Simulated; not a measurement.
# Sn: one candidate structure, part 3 of 3

Where does Sn go from the start given, samarium (9R) type (R-3m, No. 166)?

DFT PBE, scalar-relativistic, plane waves, PAW. The steps go on from the part before.

**4. The relaxation**

The input, input.yaml:

```yaml
crystal:
  lattice:
    - [1.7744174528, 1.024460394, 7.7176253564]
    - [-1.7744174528, 1.024460394, 7.7176253564]
    - [0.0, -2.048920788, 7.7176253564]
  atoms:
    - { symbol: Sn, position: [0.0, 0.0, 0.0] }
    - { symbol: Sn, position: [0.2238600063, 0.2238600063, 0.2238600063] }
    - { symbol: Sn, position: [0.7761399937, 0.7761399937, 0.7761399937] }
basis:
  ecutwfc: 420
kpoints:
  mp_grid: { grid: [15, 15, 15] }
hamiltonian:
  xc: pbe
scf:
  occupations: { method: gaussian, width: 0.1 }
output:
  forces: true
  stress: true
  eigenvalues: true
relax:
  adjacent_minimum: "off"
  f_tol: 0.01
  max_steps: 80
  cell: { stress_tol: 0.05 }
```

The program printed:

```text
Warning: RAYON_NUM_THREADS=1 ignored (pool sized by the plan → 1); use --threads N
basis.fft_grid_basis auto: the FFT boxes are laid along the combinations [[1, 0, -1], [0, 1, -1], [0, 0, 1]] of the cell's own vectors, 3.549, 3.549 and 7.985 Å long. The dense box has 24×24×54 points. Along the cell's own vectors, as sized, it would have 54×54×54, 5.06 times as many. Of the 12 symmetry operations that the crystal satisfies within crystal.symmetry.tolerance (time reversal apart; of a slab, those that keep its plane) the dense box along the cell's own vectors carries 12, and the one as laid loses 8 of those. basis.fft_grid_basis: typed keeps the cell's own vectors: state it where this run's energies or levels are differenced outside the engine with another run's, or held beside a run that keeps those vectors.
Engine: dft, x86_64-unknown-linux-gnu
Pseudopotentials: kind: paw
Pseudopotential: Sn, paw, valence charge 14, recommended cutoff 420 eV (normal), Sn.paw
Functional definition: PBE
  parameter kappa = 0.804
  parameter beta = 0.06672455060314922
  exchange = pbe_x(kappa = kappa, mu = beta*pi^2/3)
  correlation = pbe_c(beta = beta)
Crystal: 3 atoms, lattice volume = 84.176 Å³
Basis set: ecut = 420 eV, 1621 PW (Γ), FFT grids on a1−a3, a2−a3, a3, exchange–correlation on 48×48×108 points (8 copies of the dense FFT grid, shifted against one another)
Bands: 26, of which v1, the nominal top of the filled ones, is band 21 counted from 1 (20 counted from 0)
Symmetry: 12 space group operations
Space group: R-3m (ITA 166), of the structure as read, at distance tolerance 4.4e-5 Å
k-points: 344 of 3375
Non-local potential: Sn, projectors of the file, l = 0: 2, l = 1: 2, l = 2: 2, l = 3: 2
PAW form: soft (Blöchl's): semilocal exchange-correlation on the pseudo side does not see the compensation charge
PAW one-centre angular grid: Sn, 590 points (default); XC on 64 Gauss nodes
Initial density: superposition of atomic densities (neutral atoms: chi_scale 0, normalization atom), corrected by the library's trained network
Initial wavefunctions: pseudopotential atomic-orbital guess
Functional: x = pbe(κ = 0.804, μ = 0.2195149727645171), c = pbe(β = 0.06672455060314922)
SCF iter   1: F=—  HF=-18072.385797 eV  |F-HF|=—  |Δ(HF+E_count)|=         —  Δρ=9.75e-4  dr2=5.34e-4  ethr=1.77e-3  ⟨swp⟩=5.9  Hψ=39403  notcnv=0
preconditioner: auto → Kerker (q_TF=auto, 2.430 Å⁻¹)  [metal: Δε(μ)=0.007 eV  Ē_g=19.361 eV  σ=0.100 eV  W_gap=0.04  n_scr=22 (ndim 8)  ℏωp=26.2 eV  f_vac=0.000  D(μ)=1.39/eV (n_scr^D=4)]
SCF iter   2: F=—  HF=-18072.384205 eV  |F-HF|=—  |Δ(HF+E_count)|=   1.59e-3  Δρ=6.43e-4  dr2=2.28e-4  ethr=1.27e-6  ⟨swp⟩=2.4  Hψ=19232  notcnv=0
SCF iter   3: F=—  HF=-18072.384287 eV  |F-HF|=—  |Δ(HF+E_count)|=   8.20e-5  Δρ=3.67e-4  dr2=9.09e-5  ethr=5.43e-7  ⟨swp⟩=2.0  Hψ=15857  notcnv=0
SCF iter   4: F=—  HF=-18072.384349 eV  |F-HF|=—  |Δ(HF+E_count)|=   6.19e-5  Δρ=1.18e-4  dr2=9.98e-6  ethr=2.16e-7  ⟨swp⟩=3.0  Hψ=16102  notcnv=0
SCF iter   5: F=—  HF=-18072.384344 eV  |F-HF|=—  |Δ(HF+E_count)|=   4.36e-6  Δρ=2.14e-5  dr2=5.50e-7  ethr=2.38e-8  ⟨swp⟩=2.0  Hψ=15849  notcnv=0
SCF iter   6: F=-18072.384344 eV  HF=-18072.384344 eV  |F-HF|=2.31e-8  |Δ(HF+E_count)|=   5.84e-8  Δρ=6.86e-6  dr2=2.79e-8  ethr=2.38e-10  ⟨swp⟩=8.0  Hψ=45814  notcnv=0
SCF 1 converged in 6 iterations: F = -18072.384344 eV  dr2 = 2.79e-8
relax step   1: F+E_penalty+E_count = -18072.38434413 eV  Δ(F+E_penalty+E_count) = +0.000e0 eV  max|allowed force component| = 3.064e-2 eV/Å  Δτ_max = 0.0000 Å  P = +0.211 GPa  Ω = 84.176 Å³  (6 SCF iters, dr2 threshold 1.00e-7 eV, accepted)
Crystal: 3 atoms, lattice volume = 84.533 Å³
Basis set: ecut = 420 eV, 1623 PW (Γ), FFT grids on a1−a3, a2−a3, a3, exchange–correlation on 48×48×108 points (8 copies of the dense FFT grid, shifted against one another)
Initial density: handed on by an earlier stage of this run
Initial wavefunctions: those handed on with the density
iter 1 solved again at ethr=1.75e-6 eV; its pass at ethr=3.10e-3 eV (dr2=7.36e-4 eV) is discarded
SCF iter   1: F=—  HF=-18072.409857 eV  |F-HF|=—  |Δ(HF+E_count)|=         —  Δρ=7.03e-4  dr2=8.40e-4  ethr=1.75e-6  ⟨swp⟩=2.6  Hψ=57763  notcnv=0
preconditioner: auto → Kerker (q_TF=auto, 2.428 Å⁻¹)  [metal: Δε(μ)=0.005 eV  Ē_g=19.343 eV  σ=0.100 eV  W_gap=0.03  n_scr=24 (ndim 8)  ℏωp=26.2 eV  f_vac=0.000  D(μ)=1.65/eV (n_scr^D=4)]
SCF iter   2: F=—  HF=-18072.409792 eV  |F-HF|=—  |Δ(HF+E_count)|=   6.50e-5  Δρ=4.82e-4  dr2=4.21e-4  ethr=1.75e-6  ⟨swp⟩=1.0  Hψ=8944  notcnv=0
SCF iter   3: F=—  HF=-18072.409726 eV  |F-HF|=—  |Δ(HF+E_count)|=   6.62e-5  Δρ=6.58e-5  dr2=9.00e-6  ethr=1.00e-6  ⟨swp⟩=1.9  Hψ=9604  notcnv=0
SCF iter   4: F=—  HF=-18072.409726 eV  |F-HF|=—  |Δ(HF+E_count)|=   2.50e-7  Δρ=2.44e-5  dr2=5.77e-7  ethr=2.14e-8  ⟨swp⟩=2.1  Hψ=11609  notcnv=0
SCF iter   5: F=-18072.409726 eV  HF=-18072.409726 eV  |F-HF|=1.76e-8  |Δ(HF+E_count)|=   1.26e-7  Δρ=5.24e-6  dr2=5.29e-8  ethr=7.14e-10  ⟨swp⟩=6.5  Hψ=38835  notcnv=0
SCF 2 converged in 5 iterations: F = -18072.409726 eV  dr2 = 5.29e-8
relax step   2: F+E_penalty+E_count = -18072.40972576 eV  Δ(F+E_penalty+E_count) = -2.538e-2 eV  max|allowed force component| = 2.181e-2 eV/Å  Δτ_max = 0.0064 Å  P = -0.213 GPa  Ω = 84.533 Å³  energy of the carried Pulay correction = -6.762e-5 eV  (5 SCF iters, dr2 threshold 3.00e-7 eV, accepted)
Crystal: 3 atoms, lattice volume = 79.962 Å³
Basis set: ecut = 420 eV, 1569 PW (Γ), FFT grids on a1−a3, a2−a3, a3, exchange–correlation on 48×48×108 points (8 copies of the dense FFT grid, shifted against one another)
iter 1 solved again at ethr=2.11e-5 eV; its pass at ethr=3.10e-3 eV (dr2=8.85e-3 eV) is discarded
SCF iter   1: F=—  HF=-18072.425166 eV  |F-HF|=—  |Δ(HF+E_count)|=         —  Δρ=2.26e-3  dr2=8.96e-3  ethr=2.11e-5  ⟨swp⟩=1.2  Hψ=58627  notcnv=0
preconditioner: auto → Kerker (q_TF=auto, 2.451 Å⁻¹)  [metal: Δε(μ)=0.006 eV  Ē_g=19.542 eV  σ=0.100 eV  W_gap=0.03  n_scr=24 (ndim 8)  ℏωp=26.9 eV  f_vac=0.000  D(μ)=1.52/eV (n_scr^D=4)]
SCF iter   2: F=—  HF=-18072.424334 eV  |F-HF|=—  |Δ(HF+E_count)|=   8.32e-4  Δρ=1.55e-3  dr2=4.41e-3  ethr=2.11e-5  ⟨swp⟩=1.0  Hψ=8944  notcnv=0
SCF iter   3: F=—  HF=-18072.423562 eV  |F-HF|=—  |Δ(HF+E_count)|=   7.71e-4  Δρ=2.07e-4  dr2=8.28e-5  ethr=1.05e-5  ⟨swp⟩=1.8  Hψ=9570  notcnv=0
SCF iter   4: F=—  HF=-18072.423565 eV  |F-HF|=—  |Δ(HF+E_count)|=   3.01e-6  Δρ=6.70e-5  dr2=4.06e-6  ethr=1.97e-7  ⟨swp⟩=2.0  Hψ=10974  notcnv=0
SCF iter   5: F=—  HF=-18072.423566 eV  |F-HF|=—  |Δ(HF+E_count)|=   6.74e-7  Δρ=1.36e-5  dr2=4.59e-7  ethr=9.68e-9  ⟨swp⟩=2.0  Hψ=11078  notcnv=0
SCF iter   6: F=-18072.423566 eV  HF=-18072.423566 eV  |F-HF|=1.51e-8  |Δ(HF+E_count)|=   4.77e-8  Δρ=5.20e-6  dr2=3.52e-8  ethr=7.14e-10  ⟨swp⟩=6.0  Hψ=39266  notcnv=0
SCF 3 converged in 6 iterations: F = -18072.423566 eV  dr2 = 3.52e-8
relax step   3: F+E_penalty+E_count = -18072.42356609 eV  Δ(F+E_penalty+E_count) = -1.384e-2 eV  max|allowed force component| = 2.573e-2 eV/Å  Δτ_max = 0.0304 Å  P = +2.365 GPa  Ω = 79.962 Å³  energy of the carried Pulay correction = +8.187e-4 eV  (6 SCF iters, dr2 threshold 3.00e-7 eV, accepted)
Crystal: 3 atoms, lattice volume = 83.944 Å³
Basis set: ecut = 420 eV, 1665 PW (Γ), FFT grids on a1−a3, a2−a3, a3, exchange–correlation on 48×48×108 points (8 copies of the dense FFT grid, shifted against one another)
iter 1 solved again at ethr=2.84e-6 eV; its pass at ethr=3.10e-3 eV (dr2=1.19e-3 eV) is discarded
SCF iter   1: F=—  HF=-18072.448265 eV  |F-HF|=—  |Δ(HF+E_count)|=         —  Δρ=8.52e-4  dr2=1.35e-3  ethr=2.84e-6  ⟨swp⟩=2.9  Hψ=59186  notcnv=0
preconditioner: auto → Kerker (q_TF=auto, 2.431 Å⁻¹)  [metal: Δε(μ)=0.010 eV  Ē_g=19.399 eV  σ=0.100 eV  W_gap=0.05  n_scr=24 (ndim 8)  ℏωp=26.3 eV  f_vac=0.000  D(μ)=1.59/eV (n_scr^D=4)]
SCF iter   2: F=—  HF=-18072.448189 eV  |F-HF|=—  |Δ(HF+E_count)|=   7.65e-5  Δρ=5.57e-4  dr2=6.17e-4  ethr=2.84e-6  ⟨swp⟩=1.0  Hψ=8944  notcnv=0
SCF iter   3: F=—  HF=-18072.448134 eV  |F-HF|=—  |Δ(HF+E_count)|=   5.43e-5  Δρ=9.53e-5  dr2=2.91e-5  ethr=1.47e-6  ⟨swp⟩=1.6  Hψ=9410  notcnv=0
SCF iter   4: F=—  HF=-18072.448127 eV  |F-HF|=—  |Δ(HF+E_count)|=   6.87e-6  Δρ=3.99e-5  dr2=2.76e-6  ethr=6.94e-8  ⟨swp⟩=2.5  Hψ=14911  notcnv=0
SCF iter   5: F=-18072.448127 eV  HF=-18072.448127 eV  |F-HF|=5.49e-8  |Δ(HF+E_count)|=   1.44e-7  Δρ=8.27e-6  dr2=1.32e-7  ethr=7.14e-10  ⟨swp⟩=5.5  Hψ=41326  notcnv=0
SCF 4 converged in 5 iterations: F = -18072.448127 eV  dr2 = 1.32e-7
relax step   4: F+E_penalty+E_count = -18072.44812727 eV  Δ(F+E_penalty+E_count) = -2.456e-2 eV  max|allowed force component| = 2.522e-2 eV/Å  Δτ_max = 0.0186 Å  P = -0.142 GPa  Ω = 83.944 Å³  energy of the carried Pulay correction = +4.388e-5 eV  (5 SCF iters, dr2 threshold 3.00e-7 eV, accepted)
Crystal: 3 atoms, lattice volume = 83.690 Å³
Basis set: ecut = 420 eV, 1667 PW (Γ), FFT grids on a1−a3, a2−a3, a3, exchange–correlation on 48×48×108 points (8 copies of the dense FFT grid, shifted against one another)
iter 1 solved again at ethr=6.30e-7 eV; its pass at ethr=3.10e-3 eV (dr2=2.65e-4 eV) is discarded
SCF iter   1: F=—  HF=-18072.449131 eV  |F-HF|=—  |Δ(HF+E_count)|=         —  Δρ=3.85e-4  dr2=2.22e-4  ethr=6.30e-7  ⟨swp⟩=2.6  Hψ=52910  notcnv=0
preconditioner: auto → Kerker (q_TF=auto, 2.432 Å⁻¹)  [metal: Δε(μ)=0.003 eV  Ē_g=19.399 eV  σ=0.100 eV  W_gap=0.02  n_scr=24 (ndim 8)  ℏωp=26.3 eV  f_vac=0.000  D(μ)=1.61/eV (n_scr^D=4)]
SCF iter   2: F=—  HF=-18072.449110 eV  |F-HF|=—  |Δ(HF+E_count)|=   2.09e-5  Δρ=2.58e-4  dr2=1.10e-4  ethr=5.29e-7  ⟨swp⟩=1.0  Hψ=8944  notcnv=0
SCF iter   3: F=—  HF=-18072.449089 eV  |F-HF|=—  |Δ(HF+E_count)|=   2.14e-5  Δρ=3.05e-5  dr2=1.74e-6  ethr=2.61e-7  ⟨swp⟩=1.8  Hψ=9843  notcnv=0
SCF iter   4: F=-18072.449089 eV  HF=-18072.449089 eV  |F-HF|=3.76e-8  |Δ(HF+E_count)|=   3.26e-7  Δρ=1.03e-5  dr2=1.15e-7  ethr=4.08e-10  ⟨swp⟩=7.3  Hψ=43790  notcnv=0
SCF 5 converged in 4 iterations: F = -18072.449089 eV  dr2 = 1.15e-7
relax step   5: F+E_penalty+E_count = -18072.44908907 eV  Δ(F+E_penalty+E_count) = -9.618e-4 eV  max|allowed force component| = 1.113e-3 eV/Å  Δτ_max = 0.0088 Å  P = -0.023 GPa  Ω = 83.690 Å³  energy of the carried Pulay correction = +9.230e-5 eV  (4 SCF iters, dr2 threshold 1.71e-7 eV, accepted)
Crystal: 3 atoms, lattice volume = 83.651 Å³
iter 1 solved again at ethr=5.74e-9 eV; its pass at ethr=3.10e-3 eV (dr2=2.41e-6 eV) is discarded
SCF iter   1: F=—  HF=-18072.449187 eV  |F-HF|=—  |Δ(HF+E_count)|=         —  Δρ=8.77e-5  dr2=1.00e-5  ethr=5.74e-9  ⟨swp⟩=3.2  Hψ=54143  notcnv=0
eigensolver tolerance schedule calibrated: the retry pair's looser diagonalisation under-reported the residual by θ = 0.76 (0.13/decade); ethr = c·dr2/N_el runs at the constant in force after the calibration composes with the one it found (an armed cap, an earlier calibration), c = 5.7e-2
preconditioner: auto → Kerker (q_TF=auto, 2.432 Å⁻¹)  [metal: Δε(μ)=0.010 eV  Ē_g=19.400 eV  σ=0.100 eV  W_gap=0.05  n_scr=24 (ndim 8)  ℏωp=26.3 eV  f_vac=0.000  D(μ)=1.59/eV (n_scr^D=4)]
SCF iter   2: F=—  HF=-18072.449183 eV  |F-HF|=—  |Δ(HF+E_count)|=   3.77e-6  Δρ=5.98e-5  dr2=4.83e-6  ethr=5.74e-9  ⟨swp⟩=1.2  Hψ=9115  notcnv=0
SCF iter   3: F=-18072.449182 eV  HF=-18072.449182 eV  |F-HF|=1.35e-8  |Δ(HF+E_count)|=   1.37e-6  Δρ=6.23e-6  dr2=2.00e-8  ethr=5.28e-11  ⟨swp⟩=5.2  Hψ=43469  notcnv=0
SCF 6 converged in 3 iterations: F = -18072.449182 eV  dr2 = 2.00e-8
relax step   6: F+E_penalty+E_count = -18072.44918205 eV  Δ(F+E_penalty+E_count) = -9.298e-5 eV  max|allowed force component| = 3.447e-4 eV/Å  Δτ_max = 0.0005 Å  P = +0.002 GPa  Ω = 83.651 Å³  energy of the carried Pulay correction = +9.961e-5 eV  (3 SCF iters, dr2 threshold 3.89e-8 eV, accepted)
Basis set: ecut = 420 eV, 1667 PW (Γ), FFT grids on a1−a3, a2−a3, a3, exchange–correlation on 48×48×120 points (8 copies of the dense FFT grid, shifted against one another)
Initial wavefunctions: pseudopotential atomic-orbital guess (no wavefunctions were taken with the density)
iter 1 solved again at ethr=2.76e-7 eV; its pass at ethr=3.10e-3 eV (dr2=1.16e-4 eV) is discarded
SCF iter   1: F=—  HF=-18072.449361 eV  |F-HF|=—  |Δ(HF+E_count)|=         —  Δρ=7.20e-5  dr2=5.69e-7  ethr=2.76e-7  ⟨swp⟩=3.0  Hψ=60822  notcnv=0
preconditioner: auto → Kerker (q_TF=auto, 2.432 Å⁻¹)  [metal: Δε(μ)=0.009 eV  Ē_g=19.400 eV  σ=0.100 eV  W_gap=0.05  n_scr=24 (ndim 8)  ℏωp=26.3 eV  f_vac=0.000  D(μ)=1.59/eV (n_scr^D=4)]
SCF iter   2: F=—  HF=-18072.449362 eV  |F-HF|=—  |Δ(HF+E_count)|=   1.87e-6  Δρ=3.91e-5  dr2=1.73e-7  ethr=1.36e-9  ⟨swp⟩=2.5  Hψ=15094  notcnv=0
SCF iter   3: F=—  HF=-18072.449363 eV  |F-HF|=—  |Δ(HF+E_count)|=   7.93e-7  Δρ=1.52e-6  dr2=1.27e-9  ethr=4.12e-10  ⟨swp⟩=2.1  Hψ=15998  notcnv=0
SCF iter   4: F=—  HF=-18072.449363 eV  |F-HF|=—  |Δ(HF+E_count)|=  4.33e-10  Δρ=5.98e-7  dr2=3.05e-10  ethr=3.02e-12  ⟨swp⟩=2.0  Hψ=16138  notcnv=0
SCF iter   5: F=-18072.449363 eV  HF=-18072.449363 eV  |F-HF|=1.82e-11  |Δ(HF+E_count)|=  9.46e-11  Δρ=1.44e-7  dr2=2.70e-11  ethr=1.00e-12  ⟨swp⟩=5.8  Hψ=43859  notcnv=0
SCF 7 converged in 5 iterations: F = -18072.449363 eV  dr2 = 2.70e-11
relax step   7: F+E_penalty+E_count = -18072.44936323 eV  Δ(F+E_penalty+E_count) = -1.812e-4 eV  max|allowed force component| = 3.515e-4 eV/Å  Δτ_max = 0.0000 Å  P = -0.002 GPa  Ω = 83.651 Å³  stress off target by 2.23e-2 GPa  SCF on the basis re-selected at this cell (its energy is not comparable with the rows above)  (5 SCF iters)
basis re-selected at this cell: Δ(F+E_penalty+E_count) = -1.812e-4 eV, ΔP = -0.003 GPa vs the last step (what re-selecting the basis moved, of the pressure what is left beyond the Pulay correction that the steps carried, after the strain that the cell walked since its last selection, with what the two solves' SCF thresholds leave and, on support functions, any second-order correction that the steps lacked; it is no measure of the basis error at this ecutwfc). The dense FFT grid was sized anew with the basis: this SCF ran on 24×24×60 points, the steps before it on 24×24×54, so part of this shift can come from that change (see relax.cell in the input reference). This SCF's stress stands 2.23e-2 GPa from its target on what of the cell is left free (relax.cell.stress_tol is 5.00e-2 GPa) and its largest allowed force component is 3.52e-4 eV/Å (relax.f_tol is 1.00e-2 eV/Å): within both
SCF converged after 5 iterations
Free energy (F): -18072.449363 eV
Harris-Foulkes:  -18072.449363 eV  (|F-HF|=1.82e-11)
Internal energy: -18072.441397 eV  (E = F + TS)
E sigma→0 (E₀):  -18072.445380 eV
Entropy (-TS):   -0.007966 eV (-2.655 meV/atom)
Fermi energy:    10.538286 eV
--- Per-component energies (eV) ---
  E_band       = -257.032293
  E_kinetic    = 556.882267
  E_local      = -2524.047247  (includes V_loc(G=0)·N_el)
  E_nonlocal   = -98.305985
  E_hartree    = 1577.094480
  E_xc         = -1148.523137
  E_vxc        = -288.630484  (∫ρ·V_xc dr)
  E_paw        = -12403.563831  (= ΣΔE_a)
  E_vpaw       = -1057.119762  (= ΣTr[D̂ρ^β])
  E_aug_tail   = -0.000001  (compensation charges beyond the density's cutoff)
  E_ewald      = -4031.977942
  E_smearing   = -0.007966  (= −TS)
  E_closure    = 0.000000  (closes the sum)
  Σ components = -18072.449363   (vs F -18072.449363, Δ=0.00e0)
--- Forces (eV/Å), atoms counted from 1 ---
  atom   1  Sn     0.00000000     0.00000000    -0.00000000
  atom   2  Sn     0.00000000     0.00000000    -0.00035153
  atom   3  Sn    -0.00000000    -0.00000000     0.00035153
  max |Σ_I F_I| component: 4.63e-18 eV/Å
--- Stress (GPa, compression-positive) ---
       -0.013923      -0.000000      -0.000000
       -0.000000      -0.013923       0.000000
       -0.000000       0.000000       0.022275
  P = ⅓ Tr σ = -0.0019 GPa (-0.019 kbar)
--- Band table (eV; the first three rows and the last of 344) ---
  k-point 0: bands = ["-11.0289", "-11.0252", "-11.0229", "-11.0222", "-11.0222", "-11.0114", "-11.0114", "-11.0097", "-11.0097", "-10.9665", "-10.9665", "-10.9107", "-10.9107", "-10.9030", "-10.9030", "-0.4188", "1.7355", "1.7976", "9.0059", "9.0549", "16.6356", "16.6356", "16.6456", "16.6456", "17.9212", "17.9809"]
  k-point 1: bands = ["-11.0293", "-11.0256", "-11.0240", "-11.0204", "-11.0170", "-11.0087", "-11.0066", "-11.0060", "-11.0045", "-10.9684", "-10.9677", "-10.9143", "-10.9106", "-10.9043", "-10.9029", "-0.3374", "1.7473", "1.9456", "8.9120", "9.2980", "15.5470", "15.9893", "16.1687", "16.4657", "17.4863", "17.8385"]
  k-point 2: bands = ["-11.0385", "-11.0306", "-11.0197", "-11.0123", "-11.0045", "-11.0041", "-10.9965", "-10.9920", "-10.9892", "-10.9724", "-10.9685", "-10.9213", "-10.9102", "-10.9087", "-10.9025", "-0.0933", "1.8959", "2.2753", "8.9461", "9.6993", "13.7408", "14.4624", "15.4501", "15.8455", "16.2469", "17.5014"]
  k-point 343: bands = ["-11.0301", "-11.0253", "-11.0242", "-11.0186", "-11.0160", "-11.0121", "-11.0098", "-11.0067", "-11.0031", "-10.9516", "-10.9502", "-10.9421", "-10.9401", "-10.8920", "-10.8880", "0.1741", "0.2529", "3.7445", "6.1000", "13.7945", "14.0311", "15.3127", "15.8803", "16.6457", "17.0339", "17.1346"]
--- Relaxed structure (6 steps of the walk, 6 accepted, 1 SCFs on fresh bases) ---
  F+E_penalty+E_count = -18072.44936323 eV   max|allowed force component| = 3.515e-4 eV/Å   (the final SCF, on the basis selected at the relaxed cell)
  cell:  # Å, volume = 83.6513 Å³
    - [1.6957798369617685, 0.9790589453562161, 8.397371660705197]
    - [-1.6957798369617685, 0.9790589453562161, 8.397371660705197]
    - [3.5365959178338054e-33, -1.9581178907124335, 8.397371660705197]
  atoms:
    - { symbol: Sn, position: [-9.989966808973016e-20, -9.989966808973e-20, -9.989966808973114e-20] }
    - { symbol: Sn, position: [0.22271610394064026, 0.22271610394064026, 0.22271610394064031] }
    - { symbol: Sn, position: [0.7772838960593597, 0.7772838960593597, 0.7772838960593599] }
```

Wall time 5 min (1 thread of an x86-64 CPU, shared host); peak memory 0.86 GiB.

Relaxation path:

| step | energy from step 1 (eV/cell) | largest force component (eV/Å) | pressure (GPa) | volume (Å³) |
| --- | --- | --- | --- | --- |
| 1 | 0.0000 | 0.0306 | 0.21 | 84.18 |
| 2 | -0.0254 | 0.0218 | -0.21 | 84.53 |
| 3 | -0.0392 | 0.0257 | 2.37 | 79.96 |
| 4 | -0.0638 | 0.0252 | -0.14 | 83.94 |
| 5 | -0.0647 | 0.0011 | -0.02 | 83.69 |
| 6 | -0.0648 | 0.0003 | 0.00 | 83.65 |
| 7 | -0.0650 | 0.0004 | 0.00 | 83.65 |

Step 1 is the start. Step 7 repeats the geometry before it on a plane-wave basis chosen anew for that cell, so its energy need not be comparable with the rows above.

Lengths and angles in the start's conventional setting:

|  | before | after | change |
| --- | --- | --- | --- |
| a (Å) | 3.549 | 3.392 | -4.4 % |
| b (Å) | 3.549 | 3.392 | -4.4 % |
| c (Å) | 23.153 | 25.192 | +8.8 % |
| volume (Å³/atom) | 28.06 | 27.88 | -0.6 % |
| shortest distance (Å) | 3.259 | 3.392 | +4.1 % |
| space group (0.01 Å) | R-3m | R-3m | same |

The run keeps the 12 symmetry operations of the start, so it could not have lowered the symmetry.

**5. Results**

The summary covers parts 1 to 3. Changes of volume or cell count from the first structure of part 1.

```
           quantity                                                                        value
cell (conventional)  a = 3.392 Å, b = 3.392 Å, c = 25.192 Å, α = 90.00°, β = 90.00°, γ = 120.00°
        space group                                                               R-3m (No. 166)
             volume                                                                27.88 Å³/atom
    gap on the mesh                                                                 none (metal)
```

In words: The space group stayed R-3m, and from the first guess the volume went from 41.19 to 27.88 Å³/atom.
